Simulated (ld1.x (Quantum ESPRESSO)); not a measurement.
# Pseudopotential generation for tungsten: PAW, BLYP

Do these settings give a usable potential? It is generated, then checked for transferability, scattering, ghosts and hardness.

The numbers are computed with ld1.x (Quantum ESPRESSO) 7.5 (BLYP, non-relativistic, spin-unpolarised reference atom).

2 further runs of the same task are left out: 2 that didn't finish.

## Step 1: The atom and the settings

Typed settings, in words:

```json
{
 "element": "tungsten (W, Z = 74)",
 "type": "PAW",
 "frozen core": "[Kr] 4d10 4f14",
 "valence charge": "14",
 "reference configuration": "5s2 5p6 5d4 6s1 6p0 (charge +1)",
 "partial waves": "5s (bound): rcut 2.12, rcutus 2.30 bohr; 6s (bound): rcut 2.12, rcutus 2.30 bohr; 5p (bound): rcut 2.38, rcutus 2.70 bohr; 6p (bound, empty): rcut 2.38, rcutus 2.70 bohr; 5d (bound): rcut 2.94, rcutus 3.40 bohr; 5d channel at -0.45 Ry: rcut 2.94, rcutus 3.40 bohr",
 "local potential": "all-electron potential smoothed inside 2.82 bohr (lloc = -1)",
 "core correction": "Bessel-smoothed model core inside 0.95 bohr",
 "augmentation charge": "BG, radius 1.48 bohr"
}
```

## Step 2: The generation run

The input, W.in:

```
 &input
   title='W', zed=74., rel=0, dft='BLYP', iswitch=3,
   config='[Xe] 4f14 5d4 6s1 6p0',
   nld=3, rlderiv=3.70, eminld=-7.0, emaxld=5.0, deld=0.02
 /
 &inputp
   pseudotype=3, lpaw=.true., tm=.true., lloc=-1, rcloc=2.82,
   nlcc=.true., new_core_ps=.true., rcore=0.95,
   which_augfun='BG', rmatch_augfun=1.48,
   file_pseudopw='W.UPF', file_wfcaegen='ae.wfc', file_wfcncgen='nc.wfc', file_beta='beta', file_chi='chi', file_wfcusgen='us.wfc'
 /
6
5S  1  0   2.00   0.00  2.12  2.30  0.0
6S  2  0   1.00   0.00  2.12  2.30  0.0
5P  2  1   6.00   0.00  2.38  2.70  0.0
6P  3  1   0.00   0.00  2.38  2.70  0.0
5D  3  2   4.00   0.00  2.94  3.40  0.0
5D  3  2   0.00  -0.45  2.94  3.40  0.0
 &test
   configts(1)='5s2 5p6 5d4 6s1 6p0'
 /
```

Launch:

```sh
$ ld1.x < W.in > W.out
```

What the program wrote to W.out (without the banner and most projector matrices):

```text
     Program LD1 v.7.5
     --------------------------- All-electron run ----------------------------

     W

     atomic number is 74.00
     dft =BLYP   lsd =0 sic =0 latt =0  beta=0.20 tr2=1.0E-14
     Exchange-correlation= BLYP
                           (   1   3   1   3   0   0   0)
     mesh =1273 r(mesh) =  99.08072 a.u. xmin = -7.00 dx = 0.01250
     1 Ry =  13.60569312 eV

     n l     nl                  e(Ry)          e(Ha)          e(eV)
     1 0     1S 1( 2.00)     -4686.5750     -2343.2875    -63764.1011
     2 0     2S 1( 2.00)      -770.7577      -385.3788    -10486.6921
     2 1     2P 1( 6.00)      -738.8518      -369.4259    -10052.5910
     3 0     3S 1( 2.00)      -176.3642       -88.1821     -2399.5566
     3 1     3P 1( 6.00)      -161.5700       -80.7850     -2198.2712
     4 0     4S 1( 2.00)       -35.7136       -17.8568      -485.9086
     4 1     4P 1( 6.00)       -29.5334       -14.7667      -401.8223
     3 2     3D 1(10.00)      -133.9761       -66.9880     -1822.8373
     5 0     5S 1( 2.00)        -5.2902        -2.6451       -71.9764
     5 1     5P 1( 6.00)        -3.5056        -1.7528       -47.6956
     4 2     4D 1(10.00)       -18.2704        -9.1352      -248.5821
     4 3     4F 1(14.00)        -3.5865        -1.7932       -48.7966
     5 2     5D 1( 4.00)        -0.9260        -0.4630       -12.5982
     6 0     6S 1( 1.00)        -0.7857        -0.3929       -10.6902
     6 1     6P 1( 0.00)        -0.4903        -0.2452        -6.6713

     final scf error:  5.8E-15 reached in  36 iterations

     Etot =  -30583.411131 Ry,  -15291.705566 Ha, -416108.506508 eV

     Ekin =   30576.557895 Ry,   15288.278947 Ha,  416015.263472 eV
     Encl =  -72790.067524 Ry,  -36395.033762 Ha, -990359.321135 eV
     Eh   =   12244.635695 Ry,    6122.317847 Ha,  166596.755669 eV
     Exc  =    -614.537197 Ry,    -307.268598 Ha,   -8361.204514 eV

     normalization and overlap integrals

     s(1S/1S) =  1.000000  <r> =   0.0205  <r2> =    0.0006  r(max) =   0.0135
     s(2S/2S) =  1.000000  <r> =   0.0865  <r2> =    0.0088  r(max) =   0.0740
     s(2P/2P) =  1.000000  <r> =   0.0732  <r2> =    0.0065  r(max) =   0.0576
     s(3S/3S) =  1.000000  <r> =   0.2197  <r2> =    0.0550  r(max) =   0.2036
     s(3P/3P) =  1.000000  <r> =   0.2097  <r2> =    0.0508  r(max) =   0.1913
     s(4S/4S) =  1.000000  <r> =   0.4899  <r2> =    0.2706  r(max) =   0.4588
     s(4P/4P) =  1.000000  <r> =   0.4970  <r2> =    0.2807  r(max) =   0.4588
     s(3D/3D) =  1.000000  <r> =   0.1839  <r2> =    0.0395  r(max) =   0.1508
     s(5S/5S) =  1.000000  <r> =   1.1694  <r2> =    1.5366  r(max) =   1.0470
     s(5P/5P) =  1.000000  <r> =   1.2956  <r2> =    1.9034  r(max) =   1.1286
     s(4D/4D) =  1.000000  <r> =   0.5137  <r2> =    0.3055  r(max) =   0.4531
     s(4F/4F) =  1.000000  <r> =   0.5890  <r2> =    0.4321  r(max) =   0.4204
     s(5D/5D) =  1.000000  <r> =   1.9147  <r2> =    4.3665  r(max) =   1.4673
     s(6S/6S) =  1.000000  <r> =   3.2524  <r2> =   11.9220  r(max) =   2.8107
     s(6P/6P) =  1.000000  <r> =   4.0533  <r2> =   18.6078  r(max) =   3.4762

     ------------------------ End of All-electron run ------------------------

     --------------------- Generating PAW atomic setup --------------------

      Generating local potential from pseudized AE potential:
      Matching radius rcloc =   2.8200

      Local pseudo, rcloc= 2.846 Estimated cut-off energy=     2.91 Ry

      Computing core charge for nlcc:

       r > 0.96 : true rho core
      Core charge pseudized with two Bessel functions
      Integrated core pseudo-charge :  21.91
      Wfc-us  5S rcutus= 2.273  Estimated cut-off energy=    11.23 Ry
      Wfc-us  6S rcutus= 2.273  Estimated cut-off energy=    22.93 Ry
      Wfc-us  5P rcutus= 2.707  Estimated cut-off energy=    12.27 Ry
      Wfc-us  6P rcutus= 2.707  Estimated cut-off energy=     9.53 Ry
      Wfc-us  5D rcutus= 3.390  Estimated cut-off energy=    10.51 Ry
      Wfc-us  5D rcutus= 3.390  Estimated cut-off energy=    18.24 Ry

     Required augmentation: BG   radius:    1.480000
     Message from routine us2paw:
     WARNING: using Bloechl style augmentation functions is not a good idea, as analytical overlap are not implemented in pwscf: use BESSEL or GAUSS instead.
     Message from routine us2paw:
     WARNING: using Bloechl style augmentation functions is not a good idea, as analytical overlap are not implemented in pwscf: use BESSEL or GAUSS instead.
     Message from routine us2paw:
     WARNING: using Bloechl style augmentation functions is not a good idea, as analytical overlap are not implemented in pwscf: use BESSEL or GAUSS instead.
     Message from routine us2paw:
     WARNING: using Bloechl style augmentation functions is not a good idea, as analytical overlap are not implemented in pwscf: use BESSEL or GAUSS instead.
     [... 1 repeated line left out ...]
     WARNING: using Bloechl style augmentation functions is not a good idea, as analytical overlap are not implemented in pwscf: use BESSEL or GAUSS instead.
     [... 1 repeated line left out ...]
     WARNING: using Bloechl style augmentation functions is not a good idea, as analytical overlap are not implemented in pwscf: use BESSEL or GAUSS instead.
     [... 1 repeated line left out ...]
     WARNING: using Bloechl style augmentation functions is not a good idea, as analytical overlap are not implemented in pwscf: use BESSEL or GAUSS instead.
     [... 1 repeated line left out ...]
     WARNING: using Bloechl style augmentation functions is not a good idea, as analytical overlap are not implemented in pwscf: use BESSEL or GAUSS instead.
     [... 1 repeated line left out ...]
     WARNING: using Bloechl style augmentation functions is not a good idea, as analytical overlap are not implemented in pwscf: use BESSEL or GAUSS instead.
     [... 1 repeated line left out ...]
     WARNING: using Bloechl style augmentation functions is not a good idea, as analytical overlap are not implemented in pwscf: use BESSEL or GAUSS instead.
     [... 1 repeated line left out ...]
     WARNING: using Bloechl style augmentation functions is not a good idea, as analytical overlap are not implemented in pwscf: use BESSEL or GAUSS instead.
     [... 1 repeated line left out ...]
     WARNING: using Bloechl style augmentation functions is not a good idea, as analytical overlap are not implemented in pwscf: use BESSEL or GAUSS instead.
     [... 1 repeated line left out ...]
     WARNING: using Bloechl style augmentation functions is not a good idea, as analytical overlap are not implemented in pwscf: use BESSEL or GAUSS instead.
     [... 1 repeated line left out ...]
     WARNING: using Bloechl style augmentation functions is not a good idea, as analytical overlap are not implemented in pwscf: use BESSEL or GAUSS instead.
     [... 1 repeated line left out ...]
     WARNING: using Bloechl style augmentation functions is not a good idea, as analytical overlap are not implemented in pwscf: use BESSEL or GAUSS instead.
     [... 1 repeated line left out ...]
     WARNING: using Bloechl style augmentation functions is not a good idea, as analytical overlap are not implemented in pwscf: use BESSEL or GAUSS instead.
     [... 1 repeated line left out ...]
     WARNING: using Bloechl style augmentation functions is not a good idea, as analytical overlap are not implemented in pwscf: use BESSEL or GAUSS instead.
     [... 1 repeated line left out ...]
     WARNING: using Bloechl style augmentation functions is not a good idea, as analytical overlap are not implemented in pwscf: use BESSEL or GAUSS instead.
     [... 1 repeated line left out ...]
     WARNING: using Bloechl style augmentation functions is not a good idea, as analytical overlap are not implemented in pwscf: use BESSEL or GAUSS instead.
     [... 1 repeated line left out ...]
     WARNING: using Bloechl style augmentation functions is not a good idea, as analytical overlap are not implemented in pwscf: use BESSEL or GAUSS instead.
     [... 1 repeated line left out ...]
     WARNING: using Bloechl style augmentation functions is not a good idea, as analytical overlap are not implemented in pwscf: use BESSEL or GAUSS instead.
     [... 1 repeated line left out ...]
     WARNING: using Bloechl style augmentation functions is not a good idea, as analytical overlap are not implemented in pwscf: use BESSEL or GAUSS instead.
     [... 1 repeated line left out ...]
     WARNING: using Bloechl style augmentation functions is not a good idea, as analytical overlap are not implemented in pwscf: use BESSEL or GAUSS instead.
     [... 1 repeated line left out ...]
     WARNING: using Bloechl style augmentation functions is not a good idea, as analytical overlap are not implemented in pwscf: use BESSEL or GAUSS instead.
     [... 1 repeated line left out ...]
     WARNING: using Bloechl style augmentation functions is not a good idea, as analytical overlap are not implemented in pwscf: use BESSEL or GAUSS instead.
     Gaussians generated with zeta:    13.810263

     Estimated PAW energy = -723.618056 Ryd

     The PAW screened D coefficients
    -2.67200     0.68933     0.00000     0.00000     0.00000     0.00000
     0.68933     0.02555     0.00000     0.00000     0.00000     0.00000
     0.00000     0.00000    -3.11912    -0.42297     0.00000     0.00000
     0.00000     0.00000    -0.42297     0.10808     0.00000     0.00000
     0.00000     0.00000     0.00000     0.00000    -0.85706    -0.40797
     0.00000     0.00000     0.00000     0.00000    -0.40797    -0.93749

     The PAW descreened D coefficients (US)
     1.90631    -7.05748     0.00000     0.00000     0.00000     0.00000
    -7.05748    -8.71631     0.00000     0.00000     0.00000     0.00000
     0.00000     0.00000    14.69464     4.89558     0.00000     0.00000
     0.00000     0.00000     4.89558     0.59425     0.00000     0.00000
     0.00000     0.00000     0.00000     0.00000    15.28135     1.41434
     0.00000     0.00000     0.00000     0.00000     1.41434   -10.51562

     ------------------- End of pseudopotential generation -------------------

     [... the all-electron block is printed once more ...]


     Computing logarithmic derivative in   3.67739
     Computing logarithmic derivative in   3.67739
     Computing the partial wave expansion
     R is outside the sphere for l=    0 j= 0.00
     R is outside the sphere for l=    0 j= 0.00
     R is outside the sphere for l=    1 j= 0.00
     R is outside the sphere for l=    1 j= 0.00
     R is outside the sphere for l=    2 j= 0.00
     R is outside the sphere for l=    2 j= 0.00

     ---------------------- Testing the pseudopotential ----------------------

     W

     atomic number is 74.00   valence charge is 14.00
     dft = SLA  LYP  B88  BLYP   lsd =0 sic =0 latt =0  beta=0.20 tr2=1.0E-14
     mesh =1273 r(mesh) =  99.08072 xmin = -7.00 dx = 0.01250

     n l     nl             e AE (Ry)        e PS (Ry)    De AE-PS (Ry)
     1 0     5S   1( 2.00)       -5.29017       -5.29017       -0.00000
     2 1     5P   1( 6.00)       -3.50556       -3.50556       -0.00000
     3 2     5D   1( 4.00)       -0.92595       -0.92595       -0.00000
     2 0     6S   1( 1.00)       -0.78572       -0.78572        0.00000
     3 1     6P   1( 0.00)       -0.49033       -0.49033       -0.00000

     eps = 8.7E-15  iter =  4

     Etot =  -30583.411131 Ry,  -15291.705566 Ha, -416108.506508 eV
     Etotps =  -723.618056 Ry,    -361.809028 Ha,   -9845.325214 eV

     Ekin =     231.926230 Ry,     115.963115 Ha,    3155.517117 eV
     Encl =    -438.440309 Ry,    -219.220154 Ha,   -5965.284293 eV
     Ehrt =      97.433219 Ry,      48.716609 Ha,    1325.646477 eV
     Ecxc =    -614.537197 Ry,    -307.268598 Ha,   -8361.204515 eV
     (Ecc =     -69.773628 Ry,     -34.886814 Ha,    -949.318569 eV)

     ---------------------- End of pseudopotential test ----------------------
```

Wall time 0.98 s (1 thread, shared host). This counts the later configuration tests of the new file too.

All-electron and pseudo partial waves u(r) = r·R(r), from the program's wave files:

```tsv
r (bohr)	6s AE	6s PS
0.170	0.1312	0.3579
0.340	-0.1701	0.6546
0.510	-0.0834	0.8428
0.680	0.1668	0.8988
0.850	0.2994	0.8264
1.020	0.2883	0.6531
1.190	0.1837	0.4207
1.360	0.0372	0.1737
1.530	-0.1165	-0.0520
1.700	-0.2577	-0.2361
1.870	-0.3773	-0.3739
2.040	-0.4725	-0.4729
2.210	-0.5437	-0.5437
2.380	-0.5930	-0.5930
2.550	-0.6234	-0.6234
2.720	-0.6378	-0.6378
2.890	-0.6392	-0.6392
3.060	-0.6301	-0.6301
3.230	-0.6129	-0.6129
3.400	-0.5897	-0.5897
3.570	-0.5622	-0.5622
3.740	-0.5318	-0.5318
3.910	-0.4996	-0.4996
4.080	-0.4666	-0.4666
4.250	-0.4335	-0.4335
4.420	-0.4009	-0.4009
```

## Step 3: Transferability test

The input, W.test.in:

```
 &input
   title='W', zed=74., rel=0, dft='BLYP', iswitch=2,
   config='[Xe] 4f14 5d4 6s1 6p0'
 /
 &test
   file_pseudo='W.UPF', nconf=8,
   configts(1)='5s2 5p6 5d4 6s1 6p0',
   configts(2)='5s2 5p6 5d4 6s2 6p0',
   configts(3)='5s2 5p6 5d4 6s0 6p0',
   configts(4)='5s2 5p6 5d3 6s0 6p0',
   configts(5)='5s2 5p6 5d2 6s0 6p0',
   configts(6)='5s2 5p6 5d5 6s0 6p0',
   configts(7)='5s2 5p6 5d5 6s1 6p0',
   configts(8)='5s2 5p5 5d4 6s2 6p0'
 /
```

Launch:

```sh
$ ld1.x < W.test.in > W.test.out
```

W.test.out, the pseudopotential blocks:

```text
     ---------------------- Testing the pseudopotential ----------------------

     W

     atomic number is 74.00   valence charge is 14.00
     dft =SLA  LYP  B88  BLYP   lsd =0 sic =0 latt =0  beta=0.20 tr2=1.0E-14
     mesh =1273 r(mesh) =  99.08072 xmin = -7.00 dx = 0.01250

     n l     nl             e AE (Ry)        e PS (Ry)    De AE-PS (Ry)
     1 0     5S   1( 2.00)       -5.29017       -5.29017       -0.00000
     2 1     5P   1( 6.00)       -3.50556       -3.50556       -0.00000
     3 2     5D   1( 4.00)       -0.92595       -0.92595       -0.00000
     2 0     6S   1( 1.00)       -0.78572       -0.78572       -0.00000
     3 1     6P   1( 0.00)       -0.49033       -0.49033       -0.00000

     eps = 5.9E-15  iter =  9

     Etot =  -30583.411131 Ry,  -15291.705565 Ha, -416108.506499 eV
     Etotps =  -723.618056 Ry,    -361.809028 Ha,   -9845.325215 eV

     Ekin =     231.926230 Ry,     115.963115 Ha,    3155.517113 eV
     Encl =    -438.440308 Ry,    -219.220154 Ha,   -5965.284289 eV
     Ehrt =      97.433219 Ry,      48.716609 Ha,    1325.646475 eV
     Ecxc =    -614.537197 Ry,    -307.268598 Ha,   -8361.204514 eV
     (Ecc =     -69.773628 Ry,     -34.886814 Ha,    -949.318569 eV)

     ---------------------- End of pseudopotential test ----------------------
```

7 tests gave no usable energy difference (5s2 5p6 5d4 6s2 6p0; 5s2 5p6 5d4 6s0 6p0; 5s2 5p6 5d3 6s0 6p0; 5s2 5p6 5d2 6s0 6p0; others); the test run stopped with "negative rho".

## Step 4: Scattering by logarithmic derivatives

Taken from the files of the generation run. The phase is arctan(r·u′/u) with u = r·R, unwrapped, with energies in Ry. A pole is an energy at which the radial function vanishes at the test radius. The pseudo phase is shifted by a multiple of π to meet the all-electron one at the reference energy. Levels narrower than the energy grid can be missing from the poles. n/a: a narrow level or a reset projector energy made the automatic matching unsafe. The last column is the largest difference on the grid between −1 and +1 Ry.

| channel | radius (bohr) | reference (Ry) | poles AE | poles PS | window around the reference with phases within 0.05 rad (Ry) | largest difference near zero (rad) |
| --- | --- | --- | --- | --- | --- | --- |
| s | 3.68 | -0.79 | -0.08, 4.29 | -0.08, 3.94 | below 1.5 | 0.004 |
| p | 3.68 | -0.49 | 0.62 | 0.65 | n/a | n/a |
| d | 3.68 | -0.93 | -0.83, 2.13 | -0.83, 1.59 | below 0.3 | 0.222 |

Phases (rad) along the scan:

```tsv
E (Ry)	d AE	d PS	p AE	p PS
-7.00	1.464	1.464	1.462	1.462
-6.48	1.460	1.459	1.457	1.457
-5.96	1.455	1.454	1.451	1.451
-5.44	1.449	1.448	1.444	1.444
-4.92	1.442	1.441	1.436	1.436
-4.40	1.433	1.433	1.426	1.426
-3.88	1.423	1.422	1.413	1.413
-3.36	1.410	1.409	-1.732	-1.732
-2.84	1.393	1.392	-1.759	-1.759
-2.32	1.367	1.366	-1.791	-1.790
-1.80	1.324	1.323	-1.843	-1.842
-1.28	1.193	1.192	-1.953	-1.952
-0.76	-1.656	-1.656	-2.385	-2.384
-0.24	-1.913	-1.913	-4.199	-4.197
0.28	-2.410	-2.460	-4.620	-4.617
0.80	-4.103	-4.262	-4.748	-4.741
1.32	-4.539	-4.634	-4.839	-4.823
1.84	-4.668	-4.774	-4.968	-4.920
2.36	-4.742	-4.912	-5.375	-5.121
2.88	-4.809	-5.244	-7.149	-6.060
3.40	-4.905	-6.831	-7.620	-7.387
3.92	-5.167	-7.516	-7.741	-7.644
4.44	-6.867	-7.670	-7.801	-7.738
4.96	-7.590	-7.738	-7.840	-7.789
```

## Step 5: Plane-wave convergence, by spherical Bessel functions

This step uses the generator's waves and projectors in a separate script. Basis: spherical Bessel functions vanishing at 20 bohr, q² up to the cutoff; potential fixed at the reference.

All-electron valence levels (Ry): 5s -5.2902, 6s -0.7857, 5p -3.5056, 6p -0.4903, 5d -0.9260. The lowest levels of each channel (Ry) by cutoff; the last column sums, over occupied levels, occupation times the distance from the level at 400 Ry. A positive value at high cutoff is not a bound level.

```tsv
cutoff (Ry)	s #1	s #2	p #1	p #2	d #1	f #1	Σ f·Δε (mRy)
8	-5.2781	-0.6975	-3.4849	-0.4901	-0.9252	-0.0728	238.9
10	-5.2877	-0.7226	-3.5029	-0.4903	-0.9258	-0.0728	84.7
15	-5.2896	-0.7702	-3.5053	-0.4903	-0.9259	-0.0728	18.6
18	-5.2899	-0.7839	-3.5055	-0.4903	-0.9259	-0.0728	3.1
21	-5.2901	-0.7852	-3.5055	-0.4903	-0.9259	-0.0728	0.9
25	-5.2901	-0.7853	-3.5055	-0.4903	-0.9260	-0.0728	0.7
30	-5.2901	-0.7855	-3.5055	-0.4903	-0.9260	-0.0728	0.4
400	-5.2902	-0.7857	-3.5056	-0.4903	-0.9260	-0.0728	0.0
```

The sum stays within 10 mRy from 18 Ry and within 1 mRy from 21 Ry. The sum leaves out empty levels, which can need more. Ghost test: no level below the all-electron spectrum of its channel (s, p, d, f tested).

## Step 6: Results

```
                                                quantity                        value
               cutoffs for 10 and 1 mRy, occupied levels              18 Ry and 21 Ry
                                            bound ghosts                   none found
                                     configuration tests  no usable energy difference
largest phase difference near zero energy, channels read                    0.222 rad
         lowest eigenvalue of the overlap (Bessel basis)                    0.121 (s)
```

What this shows: The test run broke off, so later configurations gave nothing; no test gave an energy difference. The potential is soft on the atom at that tolerance: the looser tolerance needs 18 Ry. The slowest occupied level is 6s: taken alone it needs 21 Ry to come within 1 mRy, against 12 Ry for 5s. It is free of bound ghosts as far as tested. Of the channels read, d scatters worst near zero energy, by up to 0.22 rad. In the d channel the atom's pole at 2.13 Ry sits lower, at 1.59 Ry, in the pseudo curve. A non-relativistic atom is unphysical at this Z; the numbers test the scheme, not the element. All of this concerns the isolated atom, not yet a solid.
